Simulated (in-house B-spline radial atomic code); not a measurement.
# Og⁷⁶⁺: excited configurations in jj coupling

Aim: the energies of several excited configurations of Og⁷⁶⁺ above a reference configuration, each from its own self-consistent run.

Method: Dirac-Hartree-Fock, average of configuration, Fermi nucleus, basis-set limit. Code: in-house B-spline radial atomic code version 1.

## (1) Starting point

| Item | Value |
| --- | --- |
| element | oganesson (Z = 118) |
| charge | +76 |
| electrons | 42 |
| configuration | 1s2 2s2 2p6 3s2 3p6 3d10 4s2 4p6 4d-4 4d+2 |
| Hamiltonian | Dirac-Coulomb |
| nucleus | Fermi, rms radius 6.135 fm |

In configurations, a minus sign after the shell means j = l − 1/2 and a plus sign j = l + 1/2; the count of electrons follows.

The configuration is taken from the isoelectronic series, and need not be the lowest at this charge.

The run's settings:

```ini
Z = 118
electrons = 42.0
configuration = 1s2 2s2 2p6 3s2 3p6 3d10 4s2 4p6 4d-4 4d+2
hamiltonian = dirac
method = hf
spin_polarised = False
nucleus = fermi
rms_radius = 6.1351936736526005
mass_number = 295
atomic_mass = 295.216178
speed_of_light = 137.035999084
```

From the earlier run of the reference: total energy -49478.096392 hartree. Levels, eight at most:

```csv
orbital,occupation,energy (eV),<r> (bohr)
3p3/2,4,-13430.5,0.1125
3d3/2,4,-12629.6,0.09559
3d5/2,6,-12028.1,0.1022
4s1/2,2,-8173.74,0.1967
4p1/2,2,-7933.99,0.1907
4p3/2,4,-6653.89,0.2270
4d3/2,4,-6291.44,0.2146
4d5/2,2,-6081.89,0.2234
```

## (2) 1s2 2s2 2p6 3s2 3p6 3d-3 3d+6 4s2 4p6 4d-4 4d+2 5f-1

Settings: those of step 1 with these lines changed.

```diff
@@ -2,3 +2,3 @@
 electrons = 42.0
-configuration = 1s2 2s2 2p6 3s2 3p6 3d10 4s2 4p6 4d-4 4d+2
+configuration = 1s2 2s2 2p6 3s2 3p6 3d-3 3d+6 4s2 4p6 4d-4 4d+2 5f-1
 hamiltonian = dirac
```

Main fields of the result record, rounded:

```text
status: converged
iterations: 8
energy [hartree]: {"total": -49143.7984024, "kinetic": 77729.0665356, "nuclear": -134028.037771, "coulomb": 7677.14371335, "exact_exchange": -521.970880655}
breit [hartree]: {"gaunt": 103.9163, "retardation": -9.934003, "frequency_dependence": -3.191377}
qed [hartree]: {"uehling": -46.74773, "wichmann_kroll": 3.019635}
recoil [hartree]: 0.04257673
orbitals [hartree, bohr; first row names the columns]:
  - ["name", "occ", "eps", "<r>"]
  - ["1s1/2", 2.0, -8377.4523, 0.0088236]
  - ["2s1/2", 2.0, -1909.5199, 0.036087]
  - ["2p1/2", 2.0, -1872.8819, 0.027405]
  - ["2p3/2", 4.0, -1328.738, 0.041883]
  - ["3s1/2", 2.0, -654.04035, 0.095675]
  - ["3p1/2", 2.0, -635.21226, 0.087723]
  - ["3p3/2", 4.0, -498.0059, 0.11214]
  - ["3d3/2", 3.0, -469.31045, 0.095575]
  - ["3d5/2", 6.0, -447.01552, 0.10168]
  - ["4s1/2", 2.0, -302.77464, 0.19576]
  - ["4p1/2", 2.0, -294.05248, 0.18977]
  - ["4p3/2", 4.0, -246.4916, 0.22581]
  - ["4d3/2", 4.0, -233.29339, 0.2129]
  - ["4d5/2", 2.0, -225.57858, 0.2218]
  - ["5f5/2", 1.0, -129.46083, 0.36685]
sum_r [bohr^k]: {"-1": 1137.4, "1": 5.360662, "2": 1.093}
energy_minus_base [hartree]: 334.29799
```

It took 0.55 s on 1 thread, shared host.

energy_minus_base is the energy less that of the reference run.

Radial density 4πr²n(r) and radial functions P(r) = rR(r):

```csv
r (bohr),4πr²n,3d5/2,4d5/2,5f5/2
0.000938,99.83,0.0002,0.0001,0.0000
0.00137,136.1,0.0004,0.0003,0.0000
0.00201,176.1,0.0013,0.0009,0.0000
0.00293,211.1,0.0037,0.0026,0.0000
0.00429,230.1,0.0105,0.0074,0.0001
0.00627,223.0,0.0289,0.0204,0.0005
0.00917,197.2,0.0775,0.0544,0.0017
0.0134,186.5,0.1971,0.1375,0.0061
0.0196,216.1,0.4683,0.3234,0.0209
0.0287,238.6,1.0082,0.6804,0.0680
0.0420,201.1,1.8762,1.2015,0.2006
0.0614,198.5,2.8417,1.5894,0.5082
0.0897,212.4,3.2239,1.1353,1.0173
0.131,119.7,2.4324,-0.5850,1.3691
0.192,99.39,1.0164,-2.2894,0.6516
0.281,49.08,0.1848,-1.9526,-1.1972
0.410,6.848,0.0106,-0.5833,-1.8897
0.600,0.5462,0.0001,-0.0450,-0.7289
0.878,0.003572,0.0000,-0.0005,-0.0597
1.28,3.755e-07,0.0000,0.0000,-0.0006
```

On the record's full grid the radial density has clear maxima near r = 0.0043, 0.029, 0.074 bohr.

X-ray form factor of the spherical density:

```csv
sinθ/λ (1/Å),f (electrons)
0,42.000
0.1,41.920
0.2,41.680
0.3,41.287
0.4,40.748
0.6,39.283
0.8,37.398
1,35.226
1.4,30.534
1.8,26.042
2.5,19.860
4,13.068
6,8.286
```

## (3) Run with 1s2 2s2 2p6 3s2 3p6 3d-3 3d+6 4s2 4p6 4d-2 4d+4 7g+1

Settings: those of step 2 with these lines changed.

```diff
@@ -2,3 +2,3 @@
 electrons = 42.0
-configuration = 1s2 2s2 2p6 3s2 3p6 3d-3 3d+6 4s2 4p6 4d-4 4d+2 5f-1
+configuration = 1s2 2s2 2p6 3s2 3p6 3d-3 3d+6 4s2 4p6 4d-2 4d+4 7g+1
 hamiltonian = dirac
```

From the record:

```text
status: converged
iterations: 8
energy [hartree]: {"total": -49061.2235935, "kinetic": 77613.1939321, "nuclear": -133753.421114, "coulomb": 7597.37964757, "exact_exchange": -518.37605924}
breit [hartree]: {"gaunt": 103.6593, "retardation": -9.925111, "frequency_dependence": -3.204556}
qed [hartree]: {"uehling": -46.75234, "wichmann_kroll": 3.019917}
recoil [hartree]: 0.04260056
orbitals [hartree, bohr; first row names the columns]:
  - ["name", "occ", "eps", "<r>"]
  - ["1s1/2", 2.0, -8379.8101, 0.0088236]
  - ["2s1/2", 2.0, -1911.779, 0.036084]
  - ["2p1/2", 2.0, -1875.0122, 0.0274]
  - ["2p3/2", 4.0, -1331.1048, 0.04188]
  - ["3s1/2", 2.0, -656.0012, 0.095645]
  - ["3p1/2", 2.0, -637.08521, 0.087702]
  - ["3p3/2", 4.0, -499.93355, 0.1121]
  - ["3d3/2", 3.0, -470.94571, 0.095111]
  - ["3d5/2", 6.0, -449.12953, 0.10161]
  - ["4s1/2", 2.0, -304.30476, 0.19558]
  - ["4p1/2", 2.0, -294.93813, 0.18951]
  - ["4p3/2", 4.0, -248.22528, 0.22543]
  - ["4d3/2", 2.0, -234.65962, 0.21296]
  - ["4d5/2", 4.0, -227.08529, 0.22141]
  - ["7g9/2", 1.0, -62.029822, 0.79831]
sum_r [bohr^k]: {"-1": 1135.073, "1": 5.803965, "2": 1.667885}
energy_minus_base [hartree]: 416.872799
```

Wall time 0.57 s (1 thread, shared host).

## (4) Configuration 1s2 2s2 2p6 3s2 3p6 3d10 4s2 4p-2 4p+3 4d-3 4d+3 8s1

Settings: those of step 3 with these lines changed.

```diff
@@ -2,3 +2,3 @@
 electrons = 42.0
-configuration = 1s2 2s2 2p6 3s2 3p6 3d-3 3d+6 4s2 4p6 4d-2 4d+4 7g+1
+configuration = 1s2 2s2 2p6 3s2 3p6 3d10 4s2 4p-2 4p+3 4d-3 4d+3 8s1
 hamiltonian = dirac
```

From the record:

```text
status: converged
iterations: 8
energy [hartree]: {"total": -49283.4266339, "kinetic": 77877.4808961, "nuclear": -134360.869627, "coulomb": 7726.93969836, "exact_exchange": -526.977601824}
breit [hartree]: {"gaunt": 104.4177, "retardation": -9.962588, "frequency_dependence": -3.133492}
qed [hartree]: {"uehling": -46.75503, "wichmann_kroll": 3.019738}
recoil [hartree]: 0.04246821
orbitals [hartree, bohr; first row names the columns]:
  - ["name", "occ", "eps", "<r>"]
  - ["1s1/2", 2.0, -8374.549, 0.0088233]
  - ["2s1/2", 2.0, -1906.4689, 0.036094]
  - ["2p1/2", 2.0, -1869.9338, 0.027412]
  - ["2p3/2", 4.0, -1325.7094, 0.041905]
  - ["3s1/2", 2.0, -652.68505, 0.095853]
  - ["3p1/2", 2.0, -634.12455, 0.087897]
  - ["3p3/2", 4.0, -496.9876, 0.11255]
  - ["3d3/2", 4.0, -467.61686, 0.09562]
  - ["3d5/2", 6.0, -445.65692, 0.10204]
  - ["4s1/2", 2.0, -302.92538, 0.19616]
  - ["4p1/2", 2.0, -294.0597, 0.19022]
  - ["4p3/2", 3.0, -247.25035, 0.22622]
  - ["4d3/2", 3.0, -233.82576, 0.21371]
  - ["4d5/2", 3.0, -225.9742, 0.2225]
  - ["8s1/2", 1.0, -57.62387, 1.0023]
sum_r [bohr^k]: {"-1": 1140.221, "1": 5.887036, "2": 2.021484}
energy_minus_base [hartree]: 194.669758
```

It took 0.53 s on 1 thread, shared host.

## (5) 1s2 2s2 2p6 3s2 3p6 3d10 4s2 4p6 4d-1 4d+4 5p-1

Settings: those of step 4 with these lines changed.

```diff
@@ -2,3 +2,3 @@
 electrons = 42.0
-configuration = 1s2 2s2 2p6 3s2 3p6 3d10 4s2 4p-2 4p+3 4d-3 4d+3 8s1
+configuration = 1s2 2s2 2p6 3s2 3p6 3d10 4s2 4p6 4d-1 4d+4 5p-1
 hamiltonian = dirac
```

From the record:

```text
status: converged
iterations: 8
energy [hartree]: {"total": -49398.1166066, "kinetic": 78047.7045042, "nuclear": -134718.567555, "coulomb": 7803.86767161, "exact_exchange": -531.121227871}
breit [hartree]: {"gaunt": 104.7586, "retardation": -10.02841, "frequency_dependence": -3.186314}
qed [hartree]: {"uehling": -46.77832, "wichmann_kroll": 3.022217}
recoil [hartree]: 0.04233587
orbitals [hartree, bohr; first row names the columns]:
  - ["name", "occ", "eps", "<r>"]
  - ["1s1/2", 2.0, -8371.8628, 0.0088238]
  - ["2s1/2", 2.0, -1904.4922, 0.036097]
  - ["2p1/2", 2.0, -1867.7342, 0.027412]
  - ["2p3/2", 4.0, -1323.941, 0.041906]
  - ["3s1/2", 2.0, -650.9503, 0.095856]
  - ["3p1/2", 2.0, -632.30856, 0.087904]
  - ["3p3/2", 4.0, -495.34334, 0.11246]
  - ["3d3/2", 4.0, -465.60558, 0.095659]
  - ["3d5/2", 6.0, -444.02245, 0.10204]
  - ["4s1/2", 2.0, -301.4878, 0.19633]
  - ["4p1/2", 2.0, -291.9127, 0.19025]
  - ["4p3/2", 4.0, -245.79766, 0.22651]
  - ["4d3/2", 1.0, -232.2122, 0.21398]
  - ["4d5/2", 4.0, -224.59976, 0.2227]
  - ["5p1/2", 1.0, -166.37664, 0.33593]
sum_r [bohr^k]: {"-1": 1143.253, "1": 5.244469, "2": 1.039628}
energy_minus_base [hartree]: 79.9797857
```

Wall time 0.45 s (1 thread, shared host).

## (6) Run with 1s2 2s2 2p6 3s2 3p6 3d10 4s2 4p-2 4p+3 4d-1 4d+5 7f-1

Settings: those of step 5 with these lines changed.

```diff
@@ -2,3 +2,3 @@
 electrons = 42.0
-configuration = 1s2 2s2 2p6 3s2 3p6 3d10 4s2 4p6 4d-1 4d+4 5p-1
+configuration = 1s2 2s2 2p6 3s2 3p6 3d10 4s2 4p-2 4p+3 4d-1 4d+5 7f-1
 hamiltonian = dirac
```

From the record:

```text
status: converged
iterations: 8
energy [hartree]: {"total": -49274.6610446, "kinetic": 77820.5668604, "nuclear": -134294.944608, "coulomb": 7727.72649742, "exact_exchange": -528.009794003}
breit [hartree]: {"gaunt": 104.2065, "retardation": -9.959658, "frequency_dependence": -3.145377}
qed [hartree]: {"uehling": -46.73328, "wichmann_kroll": 3.018498}
recoil [hartree]: 0.04244972
orbitals [hartree, bohr; first row names the columns]:
  - ["name", "occ", "eps", "<r>"]
  - ["1s1/2", 2.0, -8374.975, 0.0088233]
  - ["2s1/2", 2.0, -1906.6923, 0.036091]
  - ["2p1/2", 2.0, -1870.0628, 0.027406]
  - ["2p3/2", 4.0, -1326.0362, 0.041902]
  - ["3s1/2", 2.0, -652.66968, 0.095844]
  - ["3p1/2", 2.0, -634.04036, 0.087896]
  - ["3p3/2", 4.0, -496.99396, 0.11255]
  - ["3d3/2", 4.0, -467.33565, 0.09563]
  - ["3d5/2", 6.0, -445.79611, 0.102]
  - ["4s1/2", 2.0, -302.79869, 0.19614]
  - ["4p1/2", 2.0, -293.2925, 0.19013]
  - ["4p3/2", 3.0, -247.41643, 0.22609]
  - ["4d3/2", 1.0, -233.62227, 0.21366]
  - ["4d5/2", 5.0, -225.89474, 0.22241]
  - ["7f5/2", 1.0, -64.296643, 0.81927]
sum_r [bohr^k]: {"-1": 1139.662, "1": 5.720282, "2": 1.668494}
energy_minus_base [hartree]: 203.435348
```

Wall time 0.58 s (1 thread, shared host).

## (7) Run with 1s2 2s2 2p6 3s2 3p6 3d10 4s2 4p6 4d-1 4d+5

Settings: those of step 6 with these lines changed.

```diff
@@ -2,3 +2,3 @@
 electrons = 42.0
-configuration = 1s2 2s2 2p6 3s2 3p6 3d10 4s2 4p-2 4p+3 4d-1 4d+5 7f-1
+configuration = 1s2 2s2 2p6 3s2 3p6 3d10 4s2 4p6 4d-1 4d+5
 hamiltonian = dirac
```

From the record:

```text
status: converged
iterations: 8
energy [hartree]: {"total": -49455.4997568, "kinetic": 78017.8056576, "nuclear": -134795.218517, "coulomb": 7858.44008545, "exact_exchange": -536.526983253}
breit [hartree]: {"gaunt": 104.6411, "retardation": -10.03814, "frequency_dependence": -3.204928}
qed [hartree]: {"uehling": -46.72474, "wichmann_kroll": 3.018161}
recoil [hartree]: 0.04255667
orbitals [hartree, bohr; first row names the columns]:
  - ["name", "occ", "eps", "<r>"]
  - ["1s1/2", 2.0, -8370.7831, 0.0088235]
  - ["2s1/2", 2.0, -1902.9706, 0.036096]
  - ["2p1/2", 2.0, -1866.1591, 0.027412]
  - ["2p3/2", 4.0, -1322.4353, 0.041908]
  - ["3s1/2", 2.0, -649.57702, 0.095878]
  - ["3p1/2", 2.0, -630.82297, 0.087942]
  - ["3p3/2", 4.0, -494.05194, 0.11253]
  - ["3d3/2", 4.0, -464.1752, 0.095712]
  - ["3d5/2", 6.0, -442.72395, 0.10209]
  - ["4s1/2", 2.0, -300.62748, 0.19658]
  - ["4p1/2", 2.0, -290.84793, 0.19055]
  - ["4p3/2", 4.0, -245.18223, 0.22681]
  - ["4d3/2", 1.0, -231.30705, 0.21436]
  - ["4d5/2", 5.0, -223.7962, 0.22316]
sum_r [bohr^k]: {"-1": 1143.901, "1": 5.137132, "2": 0.9717781}
energy_minus_base [hartree]: 22.5966355
```

Run time: 0.44 s. Hardware: 1 thread, shared host.

## (8) 1s2 2s2 2p6 3s2 3p6 3d10 4s2 4p6 4d-3 4d+3

Settings: those of step 7 with these lines changed.

```diff
@@ -2,3 +2,3 @@
 electrons = 42.0
-configuration = 1s2 2s2 2p6 3s2 3p6 3d10 4s2 4p6 4d-1 4d+5
+configuration = 1s2 2s2 2p6 3s2 3p6 3d10 4s2 4p6 4d-3 4d+3
 hamiltonian = dirac
```

From the record:

```text
status: converged
iterations: 8
energy [hartree]: {"total": -49470.5007776, "kinetic": 78064.6115726, "nuclear": -134869.886477, "coulomb": 7869.97603033, "exact_exchange": -535.201903037}
breit [hartree]: {"gaunt": 104.8192, "retardation": -10.03797, "frequency_dependence": -3.193409}
qed [hartree]: {"uehling": -46.72234, "wichmann_kroll": 3.018022}
recoil [hartree]: 0.04257118
orbitals [hartree, bohr; first row names the columns]:
  - ["name", "occ", "eps", "<r>"]
  - ["1s1/2", 2.0, -8370.1365, 0.0088235]
  - ["2s1/2", 2.0, -1902.4449, 0.036098]
  - ["2p1/2", 2.0, -1865.7541, 0.027417]
  - ["2p3/2", 4.0, -1321.8052, 0.04191]
  - ["3s1/2", 2.0, -649.2613, 0.095891]
  - ["3p1/2", 2.0, -630.59108, 0.087944]
  - ["3p3/2", 4.0, -493.72631, 0.11253]
  - ["3d3/2", 4.0, -464.14583, 0.095704]
  - ["3d5/2", 6.0, -442.25836, 0.10213]
  - ["4s1/2", 2.0, -300.46247, 0.19663]
  - ["4p1/2", 2.0, -291.32898, 0.19067]
  - ["4p3/2", 4.0, -244.74493, 0.22697]
  - ["4d3/2", 3.0, -231.24039, 0.21445]
  - ["4d5/2", 3.0, -223.60243, 0.22329]
sum_r [bohr^k]: {"-1": 1144.534, "1": 5.121419, "2": 0.9641464}
energy_minus_base [hartree]: 7.59561479
```

Run time: 0.41 s. Hardware: 1 thread, shared host.

## (9) The excitation energies

| net move | configuration | energy above the reference (eV) | largest <r> (bohr) |
| --- | --- | --- | --- |
| 4d3/2 → 4d5/2 | 1s2 2s2 2p6 3s2 3p6 3d10 4s2 4p6 4d-3 4d+3 | 206.69 | 0.227 |
| 3×4d3/2 → 3×4d5/2 | 1s2 2s2 2p6 3s2 3p6 3d10 4s2 4p6 4d-1 4d+5 | 614.89 | 0.227 |
| 3×4d3/2 → 2×4d5/2, 5p1/2 | 1s2 2s2 2p6 3s2 3p6 3d10 4s2 4p6 4d-1 4d+4 5p-1 | 2176.36 | 0.336 |
| 4d3/2, 4p3/2 → 4d5/2, 8s | 1s2 2s2 2p6 3s2 3p6 3d10 4s2 4p-2 4p+3 4d-3 4d+3 8s1 | 5297.23 | 1.00 |
| 3×4d3/2, 4p3/2 → 3×4d5/2, 7f5/2 | 1s2 2s2 2p6 3s2 3p6 3d10 4s2 4p-2 4p+3 4d-1 4d+5 7f-1 | 5535.76 | 0.819 |
| 3d3/2 → 5f5/2 | 1s2 2s2 2p6 3s2 3p6 3d-3 3d+6 4s2 4p6 4d-4 4d+2 5f-1 | 9096.71 | 0.367 |
| 3d3/2, 2×4d3/2 → 2×4d5/2, 7g9/2 | 1s2 2s2 2p6 3s2 3p6 3d-3 3d+6 4s2 4p6 4d-2 4d+4 7g+1 | 11343.7 | 0.798 |

At the bottom stands 4d3/2 → 4d5/2 (206.69 eV), at the top 3d3/2, 2×4d3/2 → 2×4d5/2, 7g9/2 (11343.7 eV). Koopmans' estimate of the ionisation threshold is 6081.89 eV; 2 configurations exceed it by over 2 % and could autoionise. Two partly filled shells share a symmetry and can mix in the average, which may lower the energy, for: 3d3/2, 2×4d3/2 → 2×4d5/2, 7g9/2. These are averages over configurations, without correlation, not spectroscopic levels.
